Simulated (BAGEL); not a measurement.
**UHF/3-21G (density fitting with qzvpp-jkfit) run of C2H6FSi (SMILES [CH2][SiH](C)F)**

What is the vertical ionisation energy of C2H6FSi at UHF/3-21G (density fitting with qzvpp-jkfit)? 

The calculation is run with BAGEL 1.2.2.

## Step 1: The molecule

C2H6FSi: 10 atoms, total charge 0, spin state doublet. As SMILES, `[CH2][SiH](C)F`. Geometry: relaxed at PBE0-D4/def2-TZVP. This is one conformer, not always the lowest.

Bond lengths: C1–Si2 1.834 Å, Si2–C3 1.856 Å, Si2–F4 1.607 Å, C1–H5 1.086 Å, C1–H6 1.086 Å, Si2–H7 1.489 Å, C3–H8 1.092 Å, C3–H9 1.094 Å, C3–H10 1.092 Å. Some angles: C1–Si2–C3 112.1°, C1–Si2–F4 108.2°, C3–Si2–F4 109.3°, C1–Si2–H7 110.8°, C3–Si2–H7 110.4°, F4–Si2–H7 105.8°, Si2–C1–H5 122.7°, Si2–C1–H6 122.6°, Si2–C3–H8 111.2°, Si2–C3–H9 110.2°.

## Step 2: A single-point energy at UHF/3-21G (density fitting with qzvpp-jkfit)

hf.json

```json
{ "bagel": [

{
  "title": "molecule",
  "basis": "3-21g",
  "df_basis": "qzvpp-jkfit",
  "angstrom": "true",
  "geometry": [
    { "atom": "C", "xyz": [      -1.099600,       1.283300,      -0.238500 ] },
    { "atom": "Si", "xyz": [      -0.130700,      -0.223700,      -0.630300 ] },
    { "atom": "C", "xyz": [       0.977300,      -0.727100,       0.770800 ] },
    { "atom": "F", "xyz": [      -1.162200,      -1.414600,      -0.944400 ] },
    { "atom": "H", "xyz": [      -0.725600,       2.069700,       0.410500 ] },
    { "atom": "H", "xyz": [      -2.076000,       1.479800,      -0.671100 ] },
    { "atom": "H", "xyz": [       0.663100,      -0.034300,      -1.876000 ] },
    { "atom": "H", "xyz": [       0.402600,      -0.917400,       1.680000 ] },
    { "atom": "H", "xyz": [       1.700200,       0.065500,       0.983800 ] },
    { "atom": "H", "xyz": [       1.534100,      -1.632200,       0.518200 ] }
  ]
},

{ "title": "uhf", "nopen": 1 },

{ "title": "print", "file": "orbitals.molden", "orbitals": "true" }

]}
```

On the command line:

```bash
$ BAGEL_NUM_THREADS=1 BAGEL hf.json > hf.out
```

Log:

```text
* using 1 threads per process

  ===============================================================
  ===============================================================

  *** Geometry ***

  { "atom" : "C", "xyz" : [     -2.077943,      2.425086,     -0.450700 ] },
  { "atom" : "Si", "xyz" : [     -0.246987,     -0.422732,     -1.191094 ] },
  { "atom" : "C", "xyz" : [      1.846829,     -1.374020,      1.456601 ] },
  { "atom" : "F", "xyz" : [     -2.196240,     -2.673207,     -1.784657 ] },
  { "atom" : "H", "xyz" : [     -1.371185,      3.911166,      0.775733 ] },
  { "atom" : "H", "xyz" : [     -3.923071,      2.796417,     -1.268195 ] },
  { "atom" : "H", "xyz" : [      1.253077,     -0.064818,     -3.545126 ] },
  { "atom" : "H", "xyz" : [      0.760804,     -1.733635,      3.174740 ] },
  { "atom" : "H", "xyz" : [      3.212912,      0.123777,      1.859113 ] },
  { "atom" : "H", "xyz" : [      2.899029,     -3.084411,      0.979256 ] },

  Number of auxiliary basis functions:      463

  Since a DF basis is specified, we compute 2- and 3-index integrals:
    o Being stored without compression. Storage requirement is 0.010 GB

  Number of basis functions:       52
  Number of electrons      :       41

    * METHOD: MOLECULE                             0.16

  *** Open-shell HF ***

  === Nuclear Repulsion ===
   169.2425659683

      * DIIS with orbital gradients will be used.

  === UHF iteration (3-21g) ===
      0       -465.01161672          0.04456340           0.06
      1       -465.11253370          0.02195021           0.06
      2       -465.13134331          0.01202842           0.06
      3       -465.13842335          0.00091680           0.05
      4       -465.13870294          0.00030820           0.05
      5       -465.13876857          0.00011353           0.05
      6       -465.13880405          0.00004437           0.05
      7       -465.13881106          0.00001562           0.06
      8       -465.13881169          0.00000662           0.06
      9       -465.13881187          0.00000173           0.06
     10       -465.13881188          0.00000069           0.06
     11       -465.13881188          0.00000035           0.06
     12       -465.13881188          0.00000014           0.06
     13       -465.13881188          0.00000005           0.06
     14       -465.13881188          0.00000002           0.06
     15       -465.13881188          0.00000001           0.06
    * SCF iteration converged.

    * S^2 (UHF) is 0.7607

    * Permanent dipole moment:
           (   -0.439751,    -0.647553,    -0.403011) a.u.

    * METHOD: UHF                                  1.00

    * METHOD: PRINT                                0.01

  ===============================================================
```

Run time: 1.3 s. Hardware: 1 thread of Arm Neoverse V1, shared host.

## Step 3: The singlet cation

hf.json: that of step 2 with these lines changed.

```diff
@@ -6,3 +6,3 @@
   "df_basis": "qzvpp-jkfit",
-  "angstrom": "true",
+  "angstrom": true,
   "geometry": [
@@ -21,5 +21,12 @@
 
-{ "title": "uhf", "nopen": 1 },
+{
+  "title": "hf",
+  "charge": 1
+},
 
-{ "title": "print", "file": "orbitals.molden", "orbitals": "true" }
+{
+  "title": "print",
+  "file": "orbitals.molden",
+  "orbitals": true
+}
```

On the command line:

```bash
$ BAGEL_NUM_THREADS=1 BAGEL hf.json > hf.out
```

Log:

```text
* using 1 threads per process

  ===============================================================
  ===============================================================

  *** Geometry ***

  { "atom" : "C", "xyz" : [     -2.077943,      2.425086,     -0.450700 ] },
  { "atom" : "Si", "xyz" : [     -0.246987,     -0.422732,     -1.191094 ] },
  { "atom" : "C", "xyz" : [      1.846829,     -1.374020,      1.456601 ] },
  { "atom" : "F", "xyz" : [     -2.196240,     -2.673207,     -1.784657 ] },
  { "atom" : "H", "xyz" : [     -1.371185,      3.911166,      0.775733 ] },
  { "atom" : "H", "xyz" : [     -3.923071,      2.796417,     -1.268195 ] },
  { "atom" : "H", "xyz" : [      1.253077,     -0.064818,     -3.545126 ] },
  { "atom" : "H", "xyz" : [      0.760804,     -1.733635,      3.174740 ] },
  { "atom" : "H", "xyz" : [      3.212912,      0.123777,      1.859113 ] },
  { "atom" : "H", "xyz" : [      2.899029,     -3.084411,      0.979256 ] },

  Number of auxiliary basis functions:      463

  Since a DF basis is specified, we compute 2- and 3-index integrals:
    o Being stored without compression. Storage requirement is 0.010 GB

  Number of basis functions:       52
  Number of electrons      :       41

    * METHOD: MOLECULE                             0.16

  *** RHF ***

  === Nuclear Repulsion ===
   169.2425659683

      * DIIS with orbital gradients will be used.

  === RHF iteration (3-21g) ===
      0       -464.64738443          0.02365997           0.03
      1       -464.76790551          0.01288644           0.03
      2       -464.80126756          0.00182852           0.03
      3       -464.80259562          0.00053742           0.03
      4       -464.80271865          0.00020066           0.03
      5       -464.80275061          0.00006412           0.03
      6       -464.80275398          0.00002643           0.03
      7       -464.80275448          0.00001302           0.03
      8       -464.80275463          0.00000529           0.03
      9       -464.80275466          0.00000191           0.03
     10       -464.80275466          0.00000084           0.03
     11       -464.80275466          0.00000038           0.03
     12       -464.80275466          0.00000015           0.03
     13       -464.80275466          0.00000006           0.03
     14       -464.80275466          0.00000003           0.03
     15       -464.80275466          0.00000001           0.03
     16       -464.80275466          0.00000001           0.03
    * SCF iteration converged.

    * Permanent dipole moment:
           (    0.400656,    -2.867343,    -0.460681) a.u.

    * METHOD: HF                                   0.58

    * METHOD: PRINT                                0.01

  ===============================================================
```

Run time: 0.87 s. Hardware: 1 thread of Arm Neoverse V1, shared host.

## Step 4: What came out

Level: UHF/3-21G (density fitting with qzvpp-jkfit).

| quantity | value |
| --- | --- |
| doublet C2H6FSi: total energy | -465.13881 Eh |
| doublet C2H6FSi: dipole moment | 2.24 D |
| doublet C2H6FSi: ⟨S²⟩ | 0.761 |
| singlet cation: total energy | -464.80275 Eh |
| singlet cation: HOMO energy | -17.71 eV |
| singlet cation: LUMO energy | -7.59 eV |
| singlet cation: HOMO–LUMO gap | 10.12 eV |
| vertical ionisation energy (to the singlet cation) | 9.145 eV |

The vertical ionisation energy comes to 9.14 eV (211 kcal/mol). Only the singlet of the ionised species was computed; a triplet could lie lower.
